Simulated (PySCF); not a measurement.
# C4H6BN: core binding energies at several levels of theory, part 3 of 4

PySCF 2.14.0. Atoms count from 0. The steps go on from the part before.

## (6) Core-electron binding energies: HF, X2C

The job: settings as JSON, then the geometry in Å.

```
{"job": {"kind": "xps", "xc": "HF"}, "charge": 0, "multiplicity": 1}
C      2.381692    -1.064412     0.508840
C      1.304126    -0.708283     0.067461
B     -0.094036    -0.260834    -0.492267
C     -1.380160    -0.745185     0.361156
N     -0.076314     1.311897    -0.463680
C     -0.076506     2.458064    -0.443993
H      3.328116    -1.397239     0.893665
H     -0.204881    -0.486543    -1.695390
H     -2.328393    -0.355138    -0.042230
H     -1.312841    -0.473457     1.426835
H     -1.427677    -1.844019     0.307575
H     -0.070922     3.537990    -0.435329
```

With the program's defaults for keys left out, this is: delta-SCF UKS HF, pcX-2 on the ionised atom, pcseg-1 elsewhere, spin-free X2C.

The log of the run:

```text
ground state, core basis on atom 0 (C), 145 functions
  cycle   1  E = -233.95663812  |g| = 5.40e-01
  cycle   2  E = -234.04453420  |g| = 2.97e-01
  cycle   3  E = -234.06279530  |g| = 1.19e-01
  cycle   4  E = -234.06653361  |g| = 3.29e-02
  cycle   5  E = -234.06683233  |g| = 4.61e-03
  cycle   6  E = -234.06684434  |g| = 2.01e-03
  cycle   7  E = -234.06684641  |g| = 9.76e-04
  cycle   8  E = -234.06684708  |g| = 4.30e-04
  E(ground) = -234.06684708 Eh
hole in C 1s of atom 0
  cycle   1  E = -222.87082053  |g| = 1.49e+00
  cycle   2  E = -223.13315775  |g| = 9.39e-01
  cycle   3  E = -223.42182610  |g| = 1.99e-01
  cycle   4  E = -223.43878079  |g| = 5.86e-02
  cycle   5  E = -223.44110910  |g| = 2.84e-02
  cycle   6  E = -223.44231516  |g| = 2.42e-02
  cycle   7  E = -223.44464658  |g| = 2.04e-02
  cycle   8  E = -223.44867133  |g| = 1.40e-02
  cycle   9  E = -223.44989821  |g| = 3.38e-03
  cycle  10  E = -223.44989971  |g| = 1.99e-03
  cycle  11  E = -223.44991006  |g| = 6.86e-04
  cycle  12  E = -223.44991086  |g| = 5.11e-04
  cycle  13  E = -223.44991174  |g| = 3.32e-04
  E(ion) = -223.44991174 Eh   <S^2> = 1.1023   hole on atom = 1.000   binding energy = 288.902 eV
ground state, core basis on atom 1 (C), 145 functions
  cycle   1  E = -234.06733717  |g| = 2.53e-02
  cycle   2  E = -234.06738904  |g| = 7.31e-03
  cycle   3  E = -234.06739717  |g| = 5.46e-03
  cycle   4  E = -234.06740398  |g| = 5.88e-04
  cycle   5  E = -234.06740407  |g| = 3.36e-04
  E(ground) = -234.06740407 Eh
hole in C 1s of atom 1
  cycle   1  E = -222.87959167  |g| = 1.49e+00
  cycle   2  E = -223.07566607  |g| = 1.00e+00
  cycle   3  E = -223.41345130  |g| = 2.43e-01
  cycle   4  E = -223.43830495  |g| = 5.84e-02
  cycle   5  E = -223.44083512  |g| = 3.06e-02
  cycle   6  E = -223.44225591  |g| = 2.75e-02
  cycle   7  E = -223.44494664  |g| = 2.61e-02
  cycle   8  E = -223.45058958  |g| = 2.27e-02
  cycle   9  E = -223.45388166  |g| = 2.93e-02
  cycle  10  E = -223.45510522  |g| = 1.44e-02
  cycle  11  E = -223.45637995  |g| = 2.03e-03
  cycle  12  E = -223.45639788  |g| = 1.19e-03
  cycle  13  E = -223.45640330  |g| = 6.15e-04
  cycle  14  E = -223.45640476  |g| = 5.37e-04
  cycle  15  E = -223.45640671  |g| = 4.53e-04
  E(ion) = -223.45640671 Eh   <S^2> = 1.3078   hole on atom = 1.000   binding energy = 288.740 eV
ground state, core basis on atom 2 (B), 145 functions
  cycle   1  E = -234.05742965  |g| = 2.52e-02
  cycle   2  E = -234.05751814  |g| = 4.59e-03
  cycle   3  E = -234.05752363  |g| = 2.51e-03
  cycle   4  E = -234.05752513  |g| = 6.50e-04
  cycle   5  E = -234.05752527  |g| = 2.29e-04
  E(ground) = -234.05752527 Eh
hole in B 1s of atom 2
  cycle   1  E = -226.48677770  |g| = 1.17e+00
  cycle   2  E = -226.76312055  |g| = 5.40e-01
  cycle   3  E = -226.87992775  |g| = 1.95e-01
  cycle   4  E = -226.89642722  |g| = 5.81e-02
  cycle   5  E = -226.89809732  |g| = 1.39e-02
  cycle   6  E = -226.89836716  |g| = 8.95e-03
  cycle   7  E = -226.89853225  |g| = 5.77e-03
  cycle   8  E = -226.89862200  |g| = 3.44e-03
  cycle   9  E = -226.89866744  |g| = 2.79e-03
  cycle  10  E = -226.89870141  |g| = 2.62e-03
  cycle  11  E = -226.89877897  |g| = 2.30e-03
  cycle  12  E = -226.89890587  |g| = 1.64e-03
  cycle  13  E = -226.89898456  |g| = 8.95e-04
  cycle  14  E = -226.89899570  |g| = 5.66e-04
  cycle  15  E = -226.89899821  |g| = 4.71e-04
  E(ion) = -226.89899821 Eh   <S^2> = 0.8225   hole on atom = 1.000   binding energy = 194.793 eV
ground state, core basis on atom 3 (C), 145 functions
  cycle   1  E = -234.06186091  |g| = 2.24e-02
  cycle   2  E = -234.06189808  |g| = 2.40e-03
  cycle   3  E = -234.06189991  |g| = 8.38e-04
  cycle   4  E = -234.06190013  |g| = 2.50e-04
  E(ground) = -234.06190013 Eh
hole in C 1s of atom 3
  cycle   1  E = -222.88768905  |g| = 1.49e+00
  cycle   2  E = -223.25185865  |g| = 7.53e-01
  cycle   3  E = -223.43890948  |g| = 1.05e-01
  cycle   4  E = -223.44320849  |g| = 3.97e-02
  cycle   5  E = -223.44403580  |g| = 1.70e-02
  cycle   6  E = -223.44451605  |g| = 8.98e-03
  cycle   7  E = -223.44472003  |g| = 3.41e-03
  cycle   8  E = -223.44474000  |g| = 1.57e-03
  cycle   9  E = -223.44474398  |g| = 7.55e-04
  cycle  10  E = -223.44474528  |g| = 6.00e-04
  cycle  11  E = -223.44474688  |g| = 5.33e-04
  cycle  12  E = -223.44474942  |g| = 4.54e-04
  E(ion) = -223.44474942 Eh   <S^2> = 0.7850   hole on atom = 1.000   binding energy = 288.907 eV
ground state, core basis on atom 4 (N), 145 functions
  cycle   1  E = -234.07771946  |g| = 3.49e-02
  cycle   2  E = -234.07785066  |g| = 8.91e-03
  cycle   3  E = -234.07785969  |g| = 6.74e-03
  cycle   4  E = -234.07786873  |g| = 6.65e-04
  cycle   5  E = -234.07786887  |g| = 2.49e-04
  E(ground) = -234.07786887 Eh
hole in N 1s of atom 4
  cycle   1  E = -218.38488833  |g| = 1.84e+00
  cycle   2  E = -218.64875404  |g| = 1.21e+00
  cycle   3  E = -219.05151273  |g| = 2.29e-01
  cycle   4  E = -219.07079661  |g| = 6.49e-02
  cycle   5  E = -219.07333855  |g| = 2.93e-02
  cycle   6  E = -219.07463550  |g| = 2.46e-02
  cycle   7  E = -219.07688974  |g| = 1.96e-02
  cycle   8  E = -219.07977318  |g| = 1.39e-02
  cycle   9  E = -219.08091671  |g| = 5.84e-03
  cycle  10  E = -219.08097683  |g| = 2.96e-03
  cycle  11  E = -219.08100945  |g| = 1.53e-03
  cycle  12  E = -219.08102038  |g| = 9.73e-04
  cycle  13  E = -219.08102589  |g| = 5.98e-04
  cycle  14  E = -219.08102772  |g| = 4.13e-04
  E(ion) = -219.08102772 Eh   <S^2> = 1.0532   hole on atom = 1.000   binding energy = 408.085 eV
ground state, core basis on atom 5 (C), 145 functions
  cycle   1  E = -234.06796398  |g| = 3.44e-02
  cycle   2  E = -234.06806802  |g| = 2.10e-02
  cycle   3  E = -234.06815225  |g| = 6.08e-03
  cycle   4  E = -234.06816002  |g| = 7.97e-04
  cycle   5  E = -234.06816019  |g| = 3.37e-04
  E(ground) = -234.06816019 Eh
hole in C 1s of atom 5
  cycle   1  E = -222.68637170  |g| = 1.47e+00
  cycle   2  E = -222.76299259  |g| = 1.08e+00
  cycle   3  E = -223.19764412  |g| = 2.58e-01
  cycle   4  E = -223.22881745  |g| = 7.16e-02
  cycle   5  E = -223.23260070  |g| = 3.67e-02
  cycle   6  E = -223.23490130  |g| = 3.04e-02
  cycle   7  E = -223.23745746  |g| = 2.88e-02
  cycle   8  E = -223.24125838  |g| = 2.73e-02
  cycle   9  E = -223.24930153  |g| = 1.54e-02
  cycle  10  E = -223.25009230  |g| = 1.26e-02
  cycle  11  E = -223.24996409  |g| = 1.15e-02
  cycle  12  E = -223.25061937  |g| = 3.17e-03
  cycle  13  E = -223.25066805  |g| = 1.17e-03
  cycle  14  E = -223.25067299  |g| = 6.50e-04
  cycle  15  E = -223.25067419  |g| = 4.27e-04
  E(ion) = -223.25067419 Eh   <S^2> = 1.3468   hole on atom = 1.000   binding energy = 294.359 eV
```

Wall time 24 s (1 thread of Arm Neoverse V1, shared host); peak memory 0.61 GiB.

Binding energies by hole, beside the orbital energy of the ground state; the difference holds orbital relaxation and, for a density functional, its self-interaction error:

```
     hole  stands for                       environment          ΔSCF (eV)  −ε (eV)   ⟨S²⟩
C1s on C0          C0            terminal alkyne carbon  288.90 (doubtful)    304.7  1.102
C1s on C1          C1                     alkyne carbon  288.74 (doubtful)    304.4  1.308
B1s on B2          B2         boron bonded to 2 C, N, H             194.79    206.0  0.823
C1s on C3          C3         methyl carbon bonded to B             288.91    304.1  0.785
N1s on N4          N4  donor nitrogen of a Lewis adduct  408.08 (doubtful)    427.0  1.053
C1s on C5          C5             nitrilium-type carbon  294.36 (doubtful)    309.7  1.347
```

Doubtful: the ion did not converge, its hole moved, or its ⟨S²⟩ is well above 0.75.

## (7) Core-electron binding energies: SCAN, X2C

The job, as its differences from that of step 6:

```diff
@@ -1,2 +1,2 @@
-{"job": {"kind": "xps", "xc": "HF"}, "charge": 0, "multiplicity": 1}
+{"job": {"kind": "xps", "basis": "pcX-1"}, "charge": 0, "multiplicity": 1}
 C      2.381692    -1.064412     0.508840
```

Level: delta-SCF UKS SCAN, pcX-1 on the ionised atom, pcseg-1 elsewhere, spin-free X2C.

The log of the run:

```text
ground state, core basis on atom 0 (C), 124 functions
  cycle   1  E = -235.34137710  |g| = 6.29e-01
  cycle   2  E = -234.80281777  |g| = 1.47e+00
  cycle   3  E = -235.43774183  |g| = 3.18e-01
  cycle   4  E = -235.45929388  |g| = 1.43e-01
  cycle   5  E = -235.46342490  |g| = 5.69e-02
  cycle   6  E = -235.46426216  |g| = 2.10e-02
  cycle   7  E = -235.46436155  |g| = 7.68e-03
  cycle   8  E = -235.46437395  |g| = 1.69e-03
  cycle   9  E = -235.46437491  |g| = 3.85e-04
  E(ground) = -235.47509118 Eh
hole in C 1s of atom 0
  cycle   1  E = -224.25926421  |g| = 1.50e+00
  cycle   2  E = -222.96988203  |g| = 2.01e+00
  cycle   3  E = -224.64346479  |g| = 5.86e-01
  cycle   4  E = -224.71755020  |g| = 4.70e-01
  cycle   5  E = -224.79819663  |g| = 2.63e-01
  cycle   6  E = -224.82979164  |g| = 6.92e-02
  cycle   7  E = -224.83217416  |g| = 2.28e-02
  cycle   8  E = -224.83252024  |g| = 1.26e-02
  cycle   9  E = -224.83272410  |g| = 6.74e-03
  cycle  10  E = -224.83285924  |g| = 4.61e-03
  cycle  11  E = -224.83289108  |g| = 1.47e-03
  cycle  12  E = -224.83289324  |g| = 5.58e-04
  cycle  13  E = -224.83289415  |g| = 2.10e-04
  E(ion) = -224.84310943 Eh   <S^2> = 0.8316   hole on atom = 1.000   binding energy = 289.311 eV
ground state, core basis on atom 1 (C), 124 functions
  cycle   1  E = -235.46276588  |g| = 6.59e-02
  cycle   2  E = -235.45465844  |g| = 1.86e-01
  cycle   3  E = -235.46375795  |g| = 1.51e-02
  cycle   4  E = -235.46378282  |g| = 1.20e-02
  cycle   5  E = -235.46381420  |g| = 2.33e-03
  cycle   6  E = -235.46381657  |g| = 4.49e-04
  E(ground) = -235.47462068 Eh
hole in C 1s of atom 1
  cycle   1  E = -224.26330480  |g| = 1.50e+00
  cycle   2  E = -223.20840417  |g| = 1.98e+00
  cycle   3  E = -224.38560771  |g| = 9.70e-01
  cycle   4  E = -224.76045189  |g| = 3.56e-01
  cycle   5  E = -224.80261278  |g| = 2.44e-01
  cycle   6  E = -224.82814592  |g| = 6.35e-02
  cycle   7  E = -224.83054355  |g| = 2.05e-02
  cycle   8  E = -224.83098848  |g| = 1.07e-02
  cycle   9  E = -224.83126597  |g| = 7.43e-03
  cycle  10  E = -224.83148553  |g| = 3.61e-03
  cycle  11  E = -224.83151890  |g| = 1.62e-03
  cycle  12  E = -224.83152245  |g| = 6.17e-04
  cycle  13  E = -224.83152280  |g| = 3.01e-04
  E(ion) = -224.84098760 Eh   <S^2> = 0.8646   hole on atom = 1.000   binding energy = 289.356 eV
ground state, core basis on atom 2 (B), 124 functions
  cycle   1  E = -235.46039450  |g| = 4.29e-02
  cycle   2  E = -235.45746704  |g| = 1.11e-01
  cycle   3  E = -235.46074147  |g| = 1.44e-02
  cycle   4  E = -235.46076646  |g| = 1.09e-02
  cycle   5  E = -235.46079233  |g| = 3.31e-03
  cycle   6  E = -235.46079469  |g| = 3.58e-04
  E(ground) = -235.47241266 Eh
hole in B 1s of atom 2
  cycle   1  E = -227.87952655  |g| = 1.18e+00
  cycle   2  E = -226.64604235  |g| = 1.86e+00
  cycle   3  E = -227.97612316  |g| = 7.94e-01
  cycle   4  E = -228.19184386  |g| = 4.55e-01
  cycle   5  E = -228.28496044  |g| = 1.03e-01
  cycle   6  E = -228.29076007  |g| = 2.58e-02
  cycle   7  E = -228.29097017  |g| = 1.98e-02
  cycle   8  E = -228.29114973  |g| = 7.33e-03
  cycle   9  E = -228.29118302  |g| = 2.33e-03
  cycle  10  E = -228.29118958  |g| = 1.19e-03
  cycle  11  E = -228.29119366  |g| = 8.09e-04
  cycle  12  E = -228.29119619  |g| = 5.62e-04
  cycle  13  E = -228.29119783  |g| = 3.30e-04
  E(ion) = -228.30490228 Eh   <S^2> = 0.7679   hole on atom = 1.000   binding energy = 195.038 eV
ground state, core basis on atom 3 (C), 124 functions
  cycle   1  E = -235.46245974  |g| = 2.98e-02
  cycle   2  E = -235.46226186  |g| = 3.81e-02
  cycle   3  E = -235.46262789  |g| = 5.01e-03
  cycle   4  E = -235.46262617  |g| = 6.27e-03
  cycle   5  E = -235.46263465  |g| = 1.18e-03
  cycle   6  E = -235.46263552  |g| = 3.48e-04
  E(ground) = -235.47255518 Eh
hole in C 1s of atom 3
  cycle   1  E = -224.26927761  |g| = 1.50e+00
  cycle   2  E = -223.69197397  |g| = 1.72e+00
  cycle   3  E = -224.71047420  |g| = 5.09e-01
  cycle   4  E = -224.64121723  |g| = 6.11e-01
  cycle   5  E = -224.83189193  |g| = 5.33e-02
  cycle   6  E = -224.83275524  |g| = 3.24e-02
  cycle   7  E = -224.83318738  |g| = 1.84e-02
  cycle   8  E = -224.83334683  |g| = 4.43e-03
  cycle   9  E = -224.83336045  |g| = 1.19e-03
  cycle  10  E = -224.83336041  |g| = 6.10e-04
  cycle  11  E = -224.83336166  |g| = 3.34e-04
  E(ion) = -224.84227724 Eh   <S^2> = 0.7672   hole on atom = 1.000   binding energy = 289.265 eV
ground state, core basis on atom 4 (N), 124 functions
  cycle   1  E = -235.46473859  |g| = 5.22e-02
  cycle   2  E = -235.46276973  |g| = 1.07e-01
  cycle   3  E = -235.46513476  |g| = 2.67e-02
  cycle   4  E = -235.46529299  |g| = 7.32e-03
  cycle   5  E = -235.46529918  |g| = 5.75e-03
  cycle   6  E = -235.46530792  |g| = 5.35e-04
  cycle   7  E = -235.46530888  |g| = 9.50e-05
  E(ground) = -235.47372274 Eh
hole in N 1s of atom 4
  cycle   1  E = -219.77131778  |g| = 1.85e+00
  cycle   2  E = -214.62943150  |g| = 2.81e+00
  cycle   3  E = -218.29044970  |g| = 1.81e+00
  cycle   4  E = -220.30144813  |g| = 4.74e-01
  cycle   5  E = -218.21280347  |g| = 1.75e+00
  cycle   6  E = -220.45233407  |g| = 1.89e-01
  cycle   7  E = -220.02629622  |g| = 7.85e-01
  cycle   8  E = -220.47027524  |g| = 1.28e-01
  cycle   9  E = -220.46968270  |g| = 1.21e-01
  cycle  10  E = -220.47560510  |g| = 9.19e-02
  cycle  11  E = -220.47565238  |g| = 9.17e-02
  cycle  12  E = -220.47853575  |g| = 7.94e-02
  cycle  13  E = -220.48218623  |g| = 4.85e-02
  cycle  14  E = -220.48390359  |g| = 2.58e-02
  cycle  15  E = -220.48428873  |g| = 1.40e-02
  cycle  16  E = -220.48392456  |g| = 2.56e-02
  cycle  17  E = -220.48451141  |g| = 3.65e-03
  cycle  18  E = -220.48452348  |g| = 2.82e-03
  cycle  19  E = -220.48452589  |g| = 3.34e-03
  cycle  20  E = -220.48453638  |g| = 7.56e-04
  cycle  21  E = -220.48453665  |g| = 6.94e-04
  cycle  22  E = -220.48453751  |g| = 1.98e-04
  E(ion) = -220.49231462 Eh   <S^2> = 1.1876   hole on atom = 1.000   binding energy = 407.665 eV
ground state, core basis on atom 5 (C), 124 functions
  cycle   1  E = -235.46073320  |g| = 6.81e-02
  cycle   2  E = -235.45274101  |g| = 2.00e-01
  cycle   3  E = -235.46166596  |g| = 1.29e-02
  cycle   4  E = -235.46166680  |g| = 1.30e-02
  cycle   5  E = -235.46171313  |g| = 2.23e-03
  cycle   6  E = -235.46171511  |g| = 5.21e-04
  cycle   7  E = -235.46171491  |g| = 1.76e-04
  E(ground) = -235.47347408 Eh
hole in C 1s of atom 5
  cycle   1  E = -224.09734872  |g| = 1.49e+00
  cycle   2  E = -215.95182851  |g| = 3.05e+00
  cycle   3  E = -224.01127222  |g| = 9.99e-01
  cycle   4  E = -224.44103920  |g| = 7.15e-01
  cycle   5  E = -224.09307600  |g| = 9.67e-01
  cycle   6  E = -224.63524823  |g| = 2.85e-01
  cycle   7  E = -224.27239583  |g| = 7.53e-01
  cycle   8  E = -224.66678367  |g| = 1.17e-01
  cycle   9  E = -224.67692803  |g| = 3.49e-02
  cycle  10  E = -224.67779549  |g| = 1.81e-02
  cycle  11  E = -224.67801256  |g| = 7.08e-03
  cycle  12  E = -224.67806420  |g| = 4.70e-03
  cycle  13  E = -224.67808711  |g| = 4.04e-03
  cycle  14  E = -224.67810291  |g| = 1.61e-03
  cycle  15  E = -224.67810687  |g| = 1.05e-03
  cycle  16  E = -224.67810943  |g| = 5.81e-04
  cycle  17  E = -224.67811100  |g| = 4.95e-04
  E(ion) = -224.68883383 Eh   <S^2> = 0.9735   hole on atom = 1.000   binding energy = 293.465 eV
```

It took 34 s on 1 thread of Arm Neoverse V1, shared host; peak memory 0.61 GiB.

Binding energies by hole, beside the orbital energy of the ground state; the difference holds orbital relaxation and, for a density functional, its self-interaction error:

```
     hole  stands for                       environment          ΔSCF (eV)  −ε (eV)   ⟨S²⟩
C1s on C0          C0            terminal alkyne carbon             289.31    272.5  0.832
C1s on C1          C1                     alkyne carbon  289.36 (doubtful)    272.4  0.865
B1s on B2          B2         boron bonded to 2 C, N, H             195.04    179.4  0.768
C1s on C3          C3         methyl carbon bonded to B             289.26    272.2  0.767
N1s on N4          N4  donor nitrogen of a Lewis adduct  407.66 (doubtful)    388.9  1.188
C1s on C5          C5             nitrilium-type carbon  293.47 (doubtful)    276.9  0.974
```

Doubtful: the ion did not converge, its hole moved, or its ⟨S²⟩ is well above 0.75. Rows just under that mark are hardly safer.

(Part 3 of 4 ends here.)
